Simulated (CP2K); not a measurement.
## NiMoIrPdW under changes of volume

One of the cells (14.609 Å³/atom); the others are scaled copies at fixed shape and fractional positions:

```
Ni Mo Pd Ir W
1.0
     2.76616    0.00000    0.00000
    -1.38308    2.39557    0.00000
     0.00000    0.00000   11.02292
Ni Mo Pd Ir W
1 1 1 1 1
Direct
  0.33333 0.66667 0.59712
  0.00000 0.00000 0.41074
  0.66667 0.33333 0.79520
  0.66667 0.33333 0.19960
  0.33333 0.66667 0.99734
```

The cell was built by a generator and needn't be a form met in nature.

| Item | Value |
| --- | --- |
| Program | CP2K 2026.2 |
| Functional | PBE |
| Potentials or basis | GTH_POTENTIALS Ni GTH-PBE-q18, Pd GTH-PBE-q18, Ir GTH-PBE-q17, W GTH-PBE-q14; POTENTIAL_UZH Mo GTH-PBE-q14; TZVP-MOLOPT-SR-GTH, TZVP-MOLOPT-PBE-GTH basis |
| Density cutoff | 8163 eV |
| k mesh | 11 × 11 × 3 |
| Occupations | fermi-dirac, width 0.05 eV |
| Spin | collinear spin, ferromagnetic start |
| Starting moments | [1.0, 1.0, 0.0, 0.6, 0.0] μB |

```csv
volume (Å³/atom),energy over the lowest point (meV/atom),pressure (GPa)
13.732,?,?
14.024,19.25,11.3
14.317,4.49,5.2
14.609,0.00,-0.2
14.901,5.01,-5.0
15.193,18.34,-9.4
15.485,39.09,-13.2
```

Problem. What does the run at 13.732 Å³/atom give?

Solution. Energy over the lowest point 45.53 meV/atom; pressure 18.0 GPa.

Worked out: A Birch-Murnaghan fit of order 3 (a polynomial in V^(-2/3)) to the other rows has its minimum at 14.59 Å³/atom with B0 = V·E''(V) = 257 GPa and B' = 4.5 at fixed shape and positions, which overstates the stiffness. It gives 45.67 meV/atom at 13.732 Å³/atom, against the run's 45.53, and -dE/dV = 17.9 GPa, against 18.0.

Energies are extrapolated to zero smearing.

Caveats: the basis of atomic orbitals isn't converged, which shifts pressures, moduli and gaps.

Cost: 7 timed runs behind this (PBE single point; inputs of 5 atoms) took 7.7 to 28 min of wall time each (median 9.6 min), on 6 threads of AMD EPYC 7R43 (Zen 3). Launch command: `OMP_NUM_THREADS=6 cp2k.psmp -i nimoirpdw_eos.inp -o nimoirpdw_eos.out`. The hosts were shared, so the times are rough.
